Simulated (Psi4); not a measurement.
# CIF2 (SMILES F[C](F)I): UHF/3-21G

What is the energy change on altering one bond length of CIF2 at UHF/3-21G? 

The results are computed with Psi4 1.11.

4 further runs of the same task are left out: 3 that didn't finish, 1 set aside as unsound or not needed.

## Step 1: Starting point

CIF2: 4 atoms, total charge 0, spin state doublet. As SMILES, `F[C](F)I`. The shape is that of a PBE0-D4/def2-TZVP optimisation.

Bond lengths: F1–C2 1.314 Å, C2–F3 1.314 Å, C2–I4 2.114 Å. Angles: F1–C2–F3 109.8°, F1–C2–I4 114.8°, F3–C2–I4 114.8°.

## Step 2: Energy and forces at UHF/3-21G

Contents of calc.inp:

```
memory 1600 MB

molecule {
  0 2
  F      1.211500     0.084400     0.645900
  C     -0.052600    -0.099200     0.339800
  F     -0.252800    -1.355400     0.012400
  I     -0.850600     1.309900    -1.018500
  units angstrom
  symmetry c1
  no_reorient
  no_com
}

set reference uhf
set puream true
set e_convergence 1e-09
set d_convergence 1e-08
set scf_type pk
set maxiter 200

result, w = gradient("scf/3-21G", return_wfn=True)
```

Command:

```sh
$ psi4 -i calc.inp -o calc.out -n 1
```

calc.out:

```text
[...]
  Running in c1 symmetry.
[...]
  Nuclear repulsion =  315.983194677664528
[...]
  Multiplicity = 2
[...]
  Nalpha       = 39
  Nbeta        = 38
[...]
    Number of basis functions: 58
[...]
   @UHF iter   1: -7122.55971159411638   -1.49184e+00   7.90281e-03 DIIS/ADIIS
[...]
   @UHF iter  16: -7122.69078297608667    0.00000e+00   5.17535e-09 DIIS
[...]
   @S^2 Observed:                7.585586877E-01
[...]
    Orbital Energies [Eh]
    ---------------------
    Alpha Occupied:
       1A   -1170.033383     2A   -180.076138     3A   -168.318881
       4A   -168.317475     5A   -168.317433     6A    -37.847565
       7A    -32.739973     8A    -32.735143     9A    -32.734963
      10A    -26.228820    11A    -26.228287    12A    -24.190532
      13A    -24.188748    14A    -24.188603    15A    -24.184213
      16A    -24.184212    17A    -11.422734    18A     -7.278765
      19A     -5.413949    20A     -5.399849    21A     -5.399362
      22A     -2.456985    23A     -2.451291    24A     -2.450825
      25A     -2.436262    26A     -2.436259    27A     -1.723813
      28A     -1.649041    29A     -0.997149    30A     -0.876728
      31A     -0.798901    32A     -0.791828    33A     -0.748248
      34A     -0.700624    35A     -0.657090    36A     -0.571245
[...]
  @UHF Final Energy: -7122.69078297608667
   => Energetics <=
    Nuclear Repulsion Energy =            315.9831946776645282
    One-Electron Energy =              -10433.3234142652363516
    Two-Electron Energy =                2994.6494366114852710
    Total Energy =                      -7122.6907829760857567
  UHF NO Occupations:
  HONO-2 :   37  A 1.9993112
  HONO-1 :   38  A 1.9974374
[...]
 Multipole Moments:
 ------------------------------------------------------------------------------------
     Multipole            Electronic (a.u.)      Nuclear  (a.u.)        Total (a.u.)
 ------------------------------------------------------------------------------------
 L = 1.  Multiply by 2.5417464519 to convert [e a0] to [Debye]
 Dipole X            :         69.2038729          -69.4835289           -0.2796560
 Dipole Y            :       -108.1339880          108.4523272            0.3183392
 Dipole Z            :         86.8823545          -86.9595271           -0.0771726
 Magnitude           :                                                    0.4307005
[...]
  -Total Gradient:
     Atom            X                  Y                   Z
    ------   -----------------  -----------------  -----------------
       1       -0.028860859738    -0.007140414944    -0.009852269098
       2        0.012212059891    -0.009014387207    -0.007780930832
       3        0.008413568201     0.029531645276     0.006274205755
       4        0.008235231584    -0.013376842120     0.011358992648
[...]
```

Wall time 4.2 s (1 thread of AMD EPYC 7R43 (Zen 3), shared host); peak memory 0.19 GiB.

## Step 3: The distorted shape at the same level

Contents of run.py:

```python
import psi4

psi4.set_memory(1600000000)
psi4.set_num_threads(1)
psi4.core.set_output_file('psi4.out', False)

m = psi4.geometry("""
0 2
F      2.74180930    -0.63936049     1.99062805
C      0.35300651    -0.98631420     1.41218288
F     -0.02531666    -3.36018816     0.79348655
I     -1.60740104     2.47535225    -1.92468606
units bohr
symmetry c1
no_reorient
no_com
""")

options = {'basis': '3-21G', 'reference': 'uhf', 'puream': True, 'e_convergence': 1e-09, 'd_convergence': 1e-08, 'scf_type': 'pk', 'maxiter': 200}
psi4.set_options(options)

e, wfn = psi4.gradient("scf", molecule=m, return_wfn=True)
psi4.oeprop(wfn, "WIBERG_LOWDIN_INDICES", "QUADRUPOLE", "MAYER_INDICES")
print('gradient / Eh bohr^-1')
print(e.np.round(6))
print(f'energy = {wfn.energy():.10f} Eh')
for k, v in sorted(psi4.core.scalar_variables().items()):
    print(f'{k:45s} {v:18.10f}')
```

Command:

```sh
$ python run.py
```

psi4.out, cut to the lines that bear on the results:

```text
[...]
  Running in c1 symmetry.
[...]
  Nuclear repulsion =  268.607783788670815
[...]
  Multiplicity = 2
[...]
  Nalpha       = 39
  Nbeta        = 38
[...]
    Number of basis functions: 58
[...]
   @UHF iter   1: -7122.44626691691974   -1.80054e+00   8.87176e-03 ADIIS/DIIS
[...]
   @UHF iter  20: -7122.68209116326761   -2.72848e-12   4.06338e-09 DIIS
[...]
   @S^2 Observed:                9.542060311E-01
[...]
  @UHF Final Energy: -7122.68209116326761
   => Energetics <=
    Nuclear Repulsion Energy =            268.6077837886708153
    One-Electron Energy =              -10339.2290758654216916
    Two-Electron Energy =                2947.9392009134826367
    Total Energy =                      -7122.6820911632676143
  UHF NO Occupations:
  HONO-2 :   37  A 1.9994912
  HONO-1 :   38  A 1.8933136
[...]
  -Total Gradient:
     Atom            X                  Y                   Z
    ------   -----------------  -----------------  -----------------
       1       -0.004311866576     0.007604533698     0.001606689287
       2        0.013337656803    -0.013375797597    -0.000467478073
       3       -0.007894758310     0.004094739849     0.000058730760
       4       -0.001131033293     0.001676525685    -0.001197940318
[...]
 Multipole Moments:
 ------------------------------------------------------------------------------------
     Multipole            Electronic (a.u.)      Nuclear  (a.u.)        Total (a.u.)
 ------------------------------------------------------------------------------------
 L = 1.  Multiply by 2.5417464519 to convert [e a0] to [Debye]
 Dipole X            :         58.6971761          -58.6257823            0.0713938
 Dipole Y            :        -89.4450497           89.2798462           -0.1652035
 Dipole Z            :         68.6886242          -68.4782325            0.2103917
 Magnitude           :                                                    0.2768645
 L = 2.  Multiply by 1.3450342976 to convert [e a0^2] to [Debye ang]
 Quadrupole XX       :       -239.6117377          205.3492336          -34.2625041
 Quadrupole XY       :        227.4947151         -227.9813146           -0.4865994
[...]
```

On the terminal:

```text
gradient / Eh bohr^-1
[[-4.3120e-03  7.6050e-03  1.6070e-03]
 [ 1.3338e-02 -1.3376e-02 -4.6700e-04]
 [-7.8950e-03  4.0950e-03  5.9000e-05]
 [-1.1310e-03  1.6770e-03 -1.1980e-03]]
energy = -7122.6820911633 Eh
CURRENT ENERGY                                  -7122.6820911633
CURRENT REFERENCE ENERGY                        -7122.6820911633
DD SOLVATION ENERGY                                 0.0000000000
HF KINETIC ENERGY                                7140.2336336413
HF POTENTIAL ENERGY                            -14262.9157248046
HF TOTAL ENERGY                                 -7122.6820911633
HF VIRIAL RATIO                                     1.9975418812
NUCLEAR REPULSION ENERGY                          268.6077837887
ONE-ELECTRON ENERGY                            -10339.2290758654
PCM POLARIZATION ENERGY                             0.0000000000
PE ENERGY                                           0.0000000000
SCF ITERATION ENERGY                            -7122.6820911633
SCF ITERATIONS                                     20.0000000000
SCF TOTAL ENERGY                                -7122.6820911633
TWO-ELECTRON ENERGY                              2947.9392009135
```

Wall time 3.9 s (1 thread of AMD EPYC 7R43 (Zen 3), shared host); peak memory 0.2 GiB.

## Step 4: Results

At UHF/3-21G:

```
                                                         quantity           value
                                        first shape: total energy  -7122.69078 Eh
                                       first shape: dipole moment          1.09 D
                  first shape: HOMO energy (highest over α and β)       -10.18 eV
                   first shape: LUMO energy (lowest over α and β)         1.84 eV
                                                first shape: ⟨S²⟩           0.759
                            first shape: largest force on an atom      1.612 eV/Å
                                    distorted shape: total energy  -7122.68209 Eh
                                   distorted shape: dipole moment          0.70 D
              distorted shape: HOMO energy (highest over α and β)        -9.97 eV
               distorted shape: LUMO energy (lowest over α and β)        -0.57 eV
                                            distorted shape: ⟨S²⟩           0.954
                        distorted shape: largest force on an atom      0.972 eV/Å
energy change with the C2–I4 bond stretched from 2.114 to 2.748 Å        0.237 eV
```

With the C2–I4 bond stretched from 2.114 to 2.748 Å the energy rises by 0.24 eV (5.5 kcal/mol). The first shape isn't relaxed at this level, so the change isn't measured from a minimum. The largest force (first shape) is 1.61 eV/Å: the shape isn't a stationary point for this species at this level. Relativity is left out (first shape) although the molecule holds a heavy atom. ⟨S²⟩ (distorted shape) is 0.95 where a pure doublet has 0.75: the reference is spin-contaminated. Relativity is left out (distorted shape) although the molecule holds a heavy atom.
